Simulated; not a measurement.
# BiS: what a guessed cell relaxes into, part 2 of 2

Where does this trial cell of BiS go when cell and atoms are let free?

DFT PBE, scalar-relativistic, plane waves, PAW.

## 4. Relaxation on the finer mesh

The end of the coarse run is made exact in the group found at a tolerance of 0.06 Å and reduced to its primitive cell.

input.yaml reads:

```yaml
crystal:
  lattice:
    - [0.0, 2.9806490562, 2.9806490562]
    - [2.9806490562, 0.0, 2.9806490562]
    - [2.9806490562, 2.9806490562, 0.0]
  atoms:
    - { symbol: Bi, position: [0.0, 0.0, 0.0] }
    - { symbol: S, position: [0.5, 0.5, 0.5] }
basis:
  ecutwfc: 420
kpoints:
  mp_grid: { grid: [16, 16, 16] }
hamiltonian:
  xc: pbe
scf:
  occupations: { method: gaussian, width: 0.1 }
output:
  forces: true
  stress: true
  eigenvalues: true
  write_density: true
  write_potential: true
  elf: true
  volumetric_format: npy
relax:
  adjacent_minimum: "off"
  f_tol: 0.01
  max_steps: 80
  cell: { stress_tol: 0.05 }
```

On the command line:

```console
dft run input.yaml --threads 1 --pin off --max-ram 2048MiB --backend cpu --events-out ev --progress --plain --runs-dir out
```

The program printed:

```text
Warning: RAYON_NUM_THREADS=1 ignored (pool sized by the plan → 1); use --threads N
Engine: dft, x86_64-unknown-linux-gnu
Pseudopotentials: kind: paw
Pseudopotential: Bi, paw, valence charge 15, recommended cutoff 420 eV (normal), Bi.paw
Pseudopotential: S, paw, valence charge 6, recommended cutoff 420 eV (normal), S.paw
Functional definition: PBE
  parameter kappa = 0.804
  parameter beta = 0.06672455060314922
  exchange = pbe_x(kappa = kappa, mu = beta*pi^2/3)
  correlation = pbe_c(beta = beta)
Crystal: 2 atoms, lattice volume = 52.962 Å³
Basis set: ecut = 420 eV, 1037 PW (Γ), exchange–correlation on 60×60×60 points (8 copies of the dense FFT grid, shifted against one another)
Bands: 15, of which v1, the nominal top of the filled ones, is band 11 counted from 1 (10 counted from 0)
Symmetry: 48 space group operations
Space group: Fm-3m (ITA 225), of the structure as read, at distance tolerance 3.8e-5 Å
k-points: 145 of 4096
Non-local potential: Bi, projectors of the file, l = 0: 2, l = 1: 2, l = 2: 2, l = 3: 2
Non-local potential: S, projectors of the file, l = 0: 2, l = 1: 2, l = 2: 2
PAW form: soft (Blöchl's): semilocal exchange-correlation on the pseudo side does not see the compensation charge
PAW one-centre angular grid: Bi, 590 points (default); XC on 64 Gauss nodes
PAW one-centre angular grid: S, 110 points (default); XC on 64 Gauss nodes
Initial density: superposition of atomic densities (neutral atoms: chi_scale 0, normalization atom), corrected by the library's trained network
Initial wavefunctions: pseudopotential atomic-orbital guess
Functional: x = pbe(κ = 0.804, μ = 0.2195149727645171), c = pbe(β = 0.06672455060314922)
SCF iter   1: F=—  HF=-13298.762167 eV  |F-HF|=—  |Δ(HF+E_count)|=         —  Δρ=1.60e-3  dr2=2.16e-3  ethr=1.77e-3  ⟨swp⟩=5.8  Hψ=11863  notcnv=0
preconditioner: auto → Kerker (q_TF=auto, 2.338 Å⁻¹)  [metal: Δε(μ)=0.019 eV  Ē_g=10.489 eV  σ=0.100 eV  W_gap=0.11  n_scr=14 (ndim 8)  ℏωp=16.9 eV  f_vac=0.000  D(μ)=1.50/eV (n_scr^D=14)]
SCF iter   2: F=—  HF=-13298.760570 eV  |F-HF|=—  |Δ(HF+E_count)|=   1.60e-3  Δρ=3.98e-4  dr2=9.15e-5  ethr=1.03e-5  ⟨swp⟩=2.2  Hψ=4683  notcnv=0
SCF iter   3: F=—  HF=-13298.760604 eV  |F-HF|=—  |Δ(HF+E_count)|=   3.35e-5  Δρ=2.49e-4  dr2=3.65e-5  ethr=4.36e-7  ⟨swp⟩=2.6  Hψ=3099  notcnv=0
SCF iter   4: F=—  HF=-13298.760641 eV  |F-HF|=—  |Δ(HF+E_count)|=   3.70e-5  Δρ=6.45e-5  dr2=3.23e-6  ethr=1.74e-7  ⟨swp⟩=2.0  Hψ=2983  notcnv=0
SCF iter   5: F=—  HF=-13298.760642 eV  |F-HF|=—  |Δ(HF+E_count)|=   1.15e-6  Δρ=1.96e-5  dr2=1.47e-7  ethr=1.54e-8  ⟨swp⟩=2.3  Hψ=3025  notcnv=0
SCF iter   6: F=-13298.760642 eV  HF=-13298.760642 eV  |F-HF|=1.46e-8  |Δ(HF+E_count)|=   2.28e-7  Δρ=4.09e-6  dr2=7.50e-9  ethr=4.76e-10  ⟨swp⟩=11.5  Hψ=16576  notcnv=0
SCF 1 converged in 6 iterations: F = -13298.760642 eV  dr2 = 7.50e-9
relax step   1: F+E_penalty+E_count = -13298.76064220 eV  Δ(F+E_penalty+E_count) = +0.000e0 eV  max|allowed force component| = 2.580e-30 eV/Å  Δτ_max = 0.0000 Å  P = -0.240 GPa  Ω = 52.962 Å³  (6 SCF iters, dr2 threshold 1.00e-7 eV, accepted)
Crystal: 2 atoms, lattice volume = 52.613 Å³
Basis set: ecut = 420 eV, 965 PW (Γ), exchange–correlation on 60×60×60 points (8 copies of the dense FFT grid, shifted against one another)
Initial density: handed on by an earlier stage of this run
Initial wavefunctions: those handed on with the density
iter 1 solved again at ethr=1.68e-7 eV; its pass at ethr=3.10e-3 eV (dr2=3.53e-5 eV) is discarded
SCF iter   1: F=—  HF=-13298.760785 eV  |F-HF|=—  |Δ(HF+E_count)|=         —  Δρ=1.45e-4  dr2=1.86e-5  ethr=1.68e-7  ⟨swp⟩=3.0  Hψ=15005  notcnv=0
preconditioner: auto → Kerker (q_TF=auto, 2.341 Å⁻¹)  [metal: Δε(μ)=0.022 eV  Ē_g=10.514 eV  σ=0.100 eV  W_gap=0.12  n_scr=14 (ndim 8)  ℏωp=17.0 eV  f_vac=0.000  D(μ)=1.49/eV (n_scr^D=14)]
SCF iter   2: F=—  HF=-13298.760784 eV  |F-HF|=—  |Δ(HF+E_count)|=   1.19e-6  Δρ=1.00e-4  dr2=8.78e-6  ethr=8.88e-8  ⟨swp⟩=1.0  Hψ=2175  notcnv=0
SCF iter   3: F=—  HF=-13298.760782 eV  |F-HF|=—  |Δ(HF+E_count)|=   2.12e-6  Δρ=2.15e-5  dr2=3.98e-7  ethr=4.18e-8  ⟨swp⟩=2.5  Hψ=3255  notcnv=0
SCF iter   4: F=-13298.760782 eV  HF=-13298.760782 eV  |F-HF|=4.74e-8  |Δ(HF+E_count)|=   1.27e-7  Δρ=7.65e-6  dr2=3.12e-8  ethr=6.84e-10  ⟨swp⟩=11.0  Hψ=16539  notcnv=0
SCF 2 converged in 4 iterations: F = -13298.760782 eV  dr2 = 3.12e-8
relax step   2: F+E_penalty+E_count = -13298.76078207 eV  Δ(F+E_penalty+E_count) = -1.399e-4 eV  max|allowed force component| = 9.980e-30 eV/Å  Δτ_max = 0.0000 Å  P = +0.162 GPa  Ω = 52.613 Å³  energy of the carried Pulay correction = +5.237e-5 eV  (4 SCF iters, dr2 threshold 1.44e-7 eV, accepted)
Crystal: 2 atoms, lattice volume = 52.753 Å³
iter 1 solved again at ethr=2.68e-8 eV; its pass at ethr=3.10e-3 eV (dr2=5.63e-6 eV) is discarded
SCF iter   1: F=—  HF=-13298.760830 eV  |F-HF|=—  |Δ(HF+E_count)|=         —  Δρ=5.89e-5  dr2=2.89e-6  ethr=2.68e-8  ⟨swp⟩=3.0  Hψ=15024  notcnv=0
preconditioner: auto → Kerker (q_TF=auto, 2.340 Å⁻¹)  [metal: Δε(μ)=0.021 eV  Ē_g=10.501 eV  σ=0.100 eV  W_gap=0.12  n_scr=14 (ndim 8)  ℏωp=17.0 eV  f_vac=0.000  D(μ)=1.50/eV (n_scr^D=14)]
SCF iter   2: F=—  HF=-13298.760831 eV  |F-HF|=—  |Δ(HF+E_count)|=   1.37e-6  Δρ=4.01e-5  dr2=1.31e-6  ethr=1.38e-8  ⟨swp⟩=1.0  Hψ=2175  notcnv=0
SCF iter   3: F=-13298.760831 eV  HF=-13298.760831 eV  |F-HF|=7.87e-9  |Δ(HF+E_count)|=   3.78e-7  Δρ=8.40e-6  dr2=6.31e-8  ethr=3.12e-10  ⟨swp⟩=8.2  Hψ=16478  notcnv=0
SCF 3 converged in 3 iterations: F = -13298.760831 eV  dr2 = 6.31e-8
relax step   3: F+E_penalty+E_count = -13298.76083105 eV  Δ(F+E_penalty+E_count) = -4.898e-5 eV  max|allowed force component| = 9.203e-30 eV/Å  Δτ_max = 0.0000 Å  P = -0.001 GPa  Ω = 52.753 Å³  energy of the carried Pulay correction = +3.130e-5 eV  (3 SCF iters, dr2 threshold 6.55e-8 eV, accepted)
Initial wavefunctions: pseudopotential atomic-orbital guess (no wavefunctions were taken with the density)
iter 1 solved again at ethr=2.22e-6 eV; its pass at ethr=3.10e-3 eV (dr2=4.67e-4 eV) is discarded
SCF iter   1: F=—  HF=-13298.760788 eV  |F-HF|=—  |Δ(HF+E_count)|=         —  Δρ=9.57e-6  dr2=6.98e-8  ethr=2.22e-6  ⟨swp⟩=2.7  Hψ=16912  notcnv=0
eigensolver tolerance schedule: the retry pair's looser diagonalisation over-reported the residual by 6688.34 of it (diagonalisation noise at an unbounded share of the residual, at the tolerance the schedule requests for it); recorded, not acted on — ethr = c·dr2/N_el stays at c = 1.0e-1
SCF iter   2: F=—  HF=-13298.760798 eV  |F-HF|=—  |Δ(HF+E_count)|=   9.79e-6  Δρ=7.10e-6  dr2=3.59e-8  ethr=3.32e-10  ⟨swp⟩=3.2  Hψ=5237  notcnv=0
SCF iter   3: F=—  HF=-13298.760798 eV  |F-HF|=—  |Δ(HF+E_count)|=   7.11e-9  Δρ=3.69e-6  dr2=1.33e-8  ethr=1.71e-10  ⟨swp⟩=1.4  Hψ=2453  notcnv=0
SCF iter   4: F=—  HF=-13298.760798 eV  |F-HF|=—  |Δ(HF+E_count)|=   4.99e-9  Δρ=2.37e-6  dr2=1.39e-9  ethr=6.35e-11  ⟨swp⟩=2.1  Hψ=2922  notcnv=0
SCF iter   5: F=—  HF=-13298.760798 eV  |F-HF|=—  |Δ(HF+E_count)|=  2.91e-10  Δρ=8.87e-7  dr2=2.08e-10  ethr=6.61e-12  ⟨swp⟩=2.3  Hψ=3382  notcnv=0
SCF iter   6: F=-13298.760798 eV  HF=-13298.760798 eV  |F-HF|=1.82e-12  |Δ(HF+E_count)|=  4.91e-11  Δρ=8.70e-8  dr2=2.30e-12  ethr=1.00e-12  ⟨swp⟩=6.0  Hψ=12274  notcnv=0
SCF 4 converged in 6 iterations: F = -13298.760798 eV  dr2 = 2.30e-12
relax step   4: F+E_penalty+E_count = -13298.76079800 eV  Δ(F+E_penalty+E_count) = +3.305e-5 eV  max|allowed force component| = 1.118e-29 eV/Å  Δτ_max = 0.0000 Å  P = -0.001 GPa  Ω = 52.753 Å³  stress off target by 9.48e-4 GPa  SCF on the basis re-selected at this cell (its energy is not comparable with the rows above)  (6 SCF iters)
basis re-selected at this cell: Δ(F+E_penalty+E_count) = +3.305e-5 eV, ΔP = +0.000 GPa vs the last step (what re-selecting the basis moved, of the pressure what is left beyond the Pulay correction that the steps carried, after the strain that the cell walked since its last selection, with what the two solves' SCF thresholds leave and, on support functions, any second-order correction that the steps lacked; it is no measure of the basis error at this ecutwfc). This SCF's stress stands 9.48e-4 GPa from its target on what of the cell is left free (relax.cell.stress_tol is 5.00e-2 GPa) and its largest allowed force component is 1.12e-29 eV/Å (relax.f_tol is 1.00e-2 eV/Å): within both
SCF converged after 6 iterations
Free energy (F): -13298.760798 eV
Harris-Foulkes:  -13298.760798 eV  (|F-HF|=1.82e-12)
Internal energy: -13298.753320 eV  (E = F + TS)
E sigma→0 (E₀):  -13298.757059 eV
Entropy (-TS):   -0.007478 eV (-3.739 meV/atom)
Fermi energy:    9.731707 eV
--- Per-component energies (eV) ---
  E_band       = -105.174656
  E_kinetic    = 405.781362
  E_local      = -1619.466591  (includes V_loc(G=0)·N_el)
  E_nonlocal   = 590.349591
  E_hartree    = 519.949582
  E_xc         = -248.037941
  E_vxc        = -231.032758  (∫ρ·V_xc dr)
  E_paw        = -11262.940101  (= ΣΔE_a)
  E_vpaw       = -290.705023  (= ΣTr[D̂ρ^β])
  E_aug_tail   = -0.000423  (compensation charges beyond the density's cutoff)
  E_ewald      = -1684.388798
  E_smearing   = -0.007478  (= −TS)
  E_closure    = -0.000000  (closes the sum)
  Σ components = -13298.760798   (vs F -13298.760798, Δ=0.00e0)
--- Forces (eV/Å), atoms counted from 1 ---
  atom   1  Bi    -0.00000000     0.00000000     0.00000000
  atom   2  S      0.00000000     0.00000000    -0.00000000
  max |Σ_I F_I| component: 1.97e-29 eV/Å
--- Stress (GPa, compression-positive) ---
       -0.000948       0.000000       0.000000
        0.000000      -0.000948       0.000000
        0.000000       0.000000      -0.000948
  P = ⅓ Tr σ = -0.0009 GPa (-0.009 kbar)
--- Band table (eV; the first three rows and the last of 145) ---
  k-point 0: bands = ["-13.9016", "-13.9016", "-13.9016", "-13.8925", "-13.8925", "-5.3560", "0.8518", "6.3240", "6.3240", "6.3240", "12.3978", "12.3978", "12.3978", "15.0157", "15.0157"]
  k-point 1: bands = ["-13.9015", "-13.9012", "-13.9012", "-13.8926", "-13.8926", "-5.3186", "0.7591", "6.3341", "6.3341", "6.3748", "12.1156", "12.2189", "12.2189", "14.9708", "15.1046"]
  k-point 2: bands = ["-13.9010", "-13.9001", "-13.9001", "-13.8926", "-13.8926", "-5.2072", "0.4970", "6.3646", "6.3646", "6.5130", "11.4785", "11.7795", "11.7795", "14.8932", "15.3481"]
  k-point 144: bands = ["-13.9133", "-13.8936", "-13.8936", "-13.8894", "-13.8755", "-3.3706", "-1.3730", "3.9639", "3.9639", "7.2583", "9.6591", "12.7713", "12.7713", "15.9694", "15.9694"]
--- Relaxed structure (3 steps of the walk, 3 accepted, 1 SCFs on fresh bases) ---
  F+E_penalty+E_count = -13298.76079800 eV   max|allowed force component| = 1.118e-29 eV/Å   (the final SCF, on the basis selected at the relaxed cell)
  cell:  # Å, volume = 52.7528 Å³
    - [-2.025410383075997e-33, 2.9767235895583015, 2.9767235895583015]
    - [2.9767235895583015, -1.0827533862714028e-33, 2.9767235895583015]
    - [2.9767235895583015, 2.9767235895583015, -7.133389138864724e-34]
  atoms:
    - { symbol: Bi, position: [-1.1778675477117775e-36, 1.093734151445408e-36, 1.093734151443545e-36] }
    - { symbol: S, position: [0.49999999999999994, 0.49999999999999994, 0.49999999999999994] }
```

Run time: 30 s. Hardware: 1 thread of AMD EPYC 7R43 (Zen 3), shared host; peak memory 0.47 GiB.

Step by step:

| step | E - E(step 1) (eV/cell) | largest force component (eV/Å) | pressure (GPa) | volume (Å³) |
| --- | --- | --- | --- | --- |
| 1 | 0.0000 | 0.0000 | -0.24 | 52.96 |
| 2 | -0.0001 | 0.0000 | 0.16 | 52.61 |
| 3 | -0.0002 | 0.0000 | 0.00 | 52.75 |
| 4 | -0.0002 | 0.0000 | 0.00 | 52.75 |

Step 1 is the start. Step 4 repeats the geometry before it on a plane-wave basis chosen anew for that cell, so its energy need not be comparable with the rows above.

Lengths and angles in the start's conventional setting:

|  | before | after | change |
| --- | --- | --- | --- |
| a (Å) | 5.961 | 5.953 | -0.1 % |
| b (Å) | 5.961 | 5.953 | -0.1 % |
| c (Å) | 5.961 | 5.953 | -0.1 % |
| volume (Å³/atom) | 26.48 | 26.38 | -0.4 % |
| shortest distance (Å) | 2.981 | 2.977 | -0.1 % |
| space group (0.01 Å) | Fm-3m | Fm-3m | same |

The run keeps the 48 symmetry operations of the start, so it could not have lowered the symmetry.

Axes a, b and c in the maps are those of this run's conventional cell (a, b, c = 5.953, 5.953, 5.953 Å).

Density in a lattice plane of the grid's cell (edges 5.95 and 5.95 Å, at 0.000 of the third edge), which holds Bi and S.

Ten even steps from '0' (0.00 e/Å³) to '9' (8.19 e/Å³):
```
874200000111011100000247
442000000011111000000024
110000000000000000000001
000000000000000000000000
000000000000000000000000
000000000000000000000000
000000000001110000000000
111000000024442000000011
011100000247874200000111
001100000268986200000110
011100000247874200000111
111000000024442000000011
000000000001110000000000
000000000000000000000000
000000000000000000000000
000000000000000000000000
110000000000000000000001
442000000011111000000024
874200000111011100000247
986200000110001100000268
```
Columns run along the first of these edges and rows up along the second, over one cell in 24 and 20 even steps from the bottom left corner. Atoms in the plane (fractional): Bi at (0.00, 0.00), Bi at (0.50, 0.50), S at (0.00, 0.50), S at (0.50, 1.00).

ELF in the same plane.

Ten even steps from ' ' (0.02) to '@' (0.86):
```
....--++==----++%%@@%%==::==%%@@%%++----==++--..
----==++==--::==##@@@@@@%%@@@@@@##==::--==++==--
========--::..::++##@@@@@@@@@@##++::..::--======
--------::......::==++**##**++==::......::------
----::::..      ..::::------::::..      ..::::--
##**++==::......::--------------::......::==++**
@@@@@@##++::..::--==============--::..::++##@@@@
%%@@@@@@##==::--==++==------==++==--::==##@@@@@@
::==%%@@%%++----==++--......--++==----++%%@@%%==
  ..##@@@@**----====::..**..::====----**@@@@##..
::==%%@@%%++----==++--......--++==----++%%@@%%==
%%@@@@@@##==::--==++==------==++==--::==##@@@@@@
@@@@@@##++::..::--==============--::..::++##@@@@
##**++==::......::--------------::......::==++**
----::::..      ..::::------::::..      ..::::--
--------::......::==++**##**++==::......::------
========--::..::++##@@@@@@@@@@##++::..::--======
----==++==--::==##@@@@@@%%@@@@@@##==::--==++==--
....--++==----++%%@@%%==::==%%@@%%++----==++--..
**..::====----**@@@@##..  ..##@@@@**----====::..
```
Columns run along the first of these edges and rows up along the second, over one cell in 24 and 20 even steps from the bottom left corner. Atoms in the plane (fractional): Bi at (0.00, 0.00), Bi at (0.50, 0.50), S at (0.00, 0.50), S at (0.50, 1.00).

Both are smooth fields of the valence electrons: close to the nuclei they are not physical.

The highest ELF values outside the cores: 0.86 in the shell around S, 0.8 Å from S.

## 5. Changed: xc_grid 1, occupations.method tetrahedron_uncorrected, width left out

input.yaml reads:

```yaml
crystal:
  lattice:
    - [0.0, 2.9767235896, 2.9767235896]
    - [2.9767235896, 0.0, 2.9767235896]
    - [2.9767235896, 2.9767235896, 0.0]
  atoms:
    - { symbol: Bi, position: [0.0, 0.0, 0.0] }
    - { symbol: S, position: [0.5, 0.5, 0.5] }
basis:
  ecutwfc: 420
  xc_grid: 1
kpoints:
  mp_grid: { grid: [16, 16, 16] }
hamiltonian:
  xc: pbe
scf:
  occupations: { method: tetrahedron_uncorrected }
output:
  forces: true
  eigenvalues: true
  stress: true
```

On the command line:

```console
dft run input.yaml --threads 1 --pin off --max-ram 2048MiB --backend cpu --events-out ev --progress --plain --runs-dir out
```

The program printed (excerpt; [...] marks lines left out):

```text
Warning: RAYON_NUM_THREADS=1 ignored (pool sized by the plan → 1); use --threads N
[...]
[... 4 set-up lines as earlier in the session ...]
[...]
Crystal: 2 atoms, lattice volume = 52.753 Å³
Basis set: ecut = 420 eV, 965 PW (Γ)
Bands: 15, of which v1, the nominal top of the filled ones, is band 11 counted from 1 (10 counted from 0)
[... 2 set-up lines as earlier in the session ...]
k-points: 145 of 4096
[...]
SCF iter   1: F=—  HF=-13298.727205 eV  |F-HF|=—  |Δ(HF+E_count)|=         —  Δρ=1.97e-3  dr2=3.44e-3  ethr=1.77e-3  ⟨swp⟩=6.7  Hψ=12565  notcnv=0
[...]
SCF iter   6: F=-13298.725515 eV  HF=-13298.725515 eV  |F-HF|=1.28e-8  |Δ(HF+E_count)|=   3.13e-7  Δρ=6.47e-6  dr2=3.65e-8  ethr=4.76e-10  ⟨swp⟩=4.5  Hψ=10357  notcnv=0
[...]
SCF converged after 6 iterations
Free energy (F): -13298.725515 eV
[...]
E sigma→0 (E₀):  -13298.725515 eV
Entropy (-TS):   -0.000015 eV (-0.008 meV/atom)
Fermi energy:    9.756983 eV
[...]
--- Forces (eV/Å), atoms counted from 1 ---
  atom   1  Bi     0.00000000    -0.00000000     0.00000000
  atom   2  S      0.00000000    -0.00000000     0.00000000
[...]
--- Stress (GPa, compression-positive) ---
        0.162428       0.000000      -0.000000
        0.000000       0.162428       0.000000
       -0.000000      -0.000000       0.162428
  P = ⅓ Tr σ = 0.1624 GPa (1.624 kbar)
--- Band table (eV; the first three rows and the last of 145) ---
  k-point 0: bands = ["-13.9107", "-13.9107", "-13.9107", "-13.9017", "-13.9017", "-5.3519", "0.8529", "6.3307", "6.3307", "6.3307", "12.3957", "12.3957", "12.3957", "15.0163", "15.0163"]
[...]
```

Wall time 6.6 s (1 thread of AMD EPYC 7R43 (Zen 3), shared host); peak memory 0.42 GiB.

| run | ending | energy change | pressure (GPa) | gap (eV) | force (eV/Å) | cycles | time |
| --- | --- | --- | --- | --- | --- | --- | --- |
| step 4 | converged | 0 | 0.0 | 0.00 | 0.00 | - | 30 s |
| variant | converged | +15.8 meV/atom (σ→0) | 0.2 | 0.00 | 0.00 | 6 | 6.6 s |

Changing the numerical grids and smearing moves the energy by +15.8 meV/atom (σ→0 values).

## 6. What came out

What follows sums up all 2 parts. Changes of volume or cell count from the first structure of part 1.

```
                              quantity                                                                      value
symmetry at the end (tolerance 0.05 Å)                                                space group Fm-3m (No. 225)
                     conventional cell  a = 5.953 Å, b = 5.953 Å, c = 5.953 Å, α = 90.00°, β = 90.00°, γ = 90.00°
                                volume                                                              26.38 Å³/atom
              energy over the elements                                                              -0.07 eV/atom
                       gap on the mesh                                                               none (metal)
```

What this shows: The space group Fm-3m (No. 225) is kept, and the volume per atom grows by 19.2 % from the first guess. It lies below the elements, which doesn't yet make it stable: competing phases were not computed in this session. No finished test with a distortion of lower symmetry is shown, so the end may be a saddle point. The runs treat Bi without spin-orbit coupling. The final runs have no spin polarisation, so no magnetic state was tried and one may lie lower.
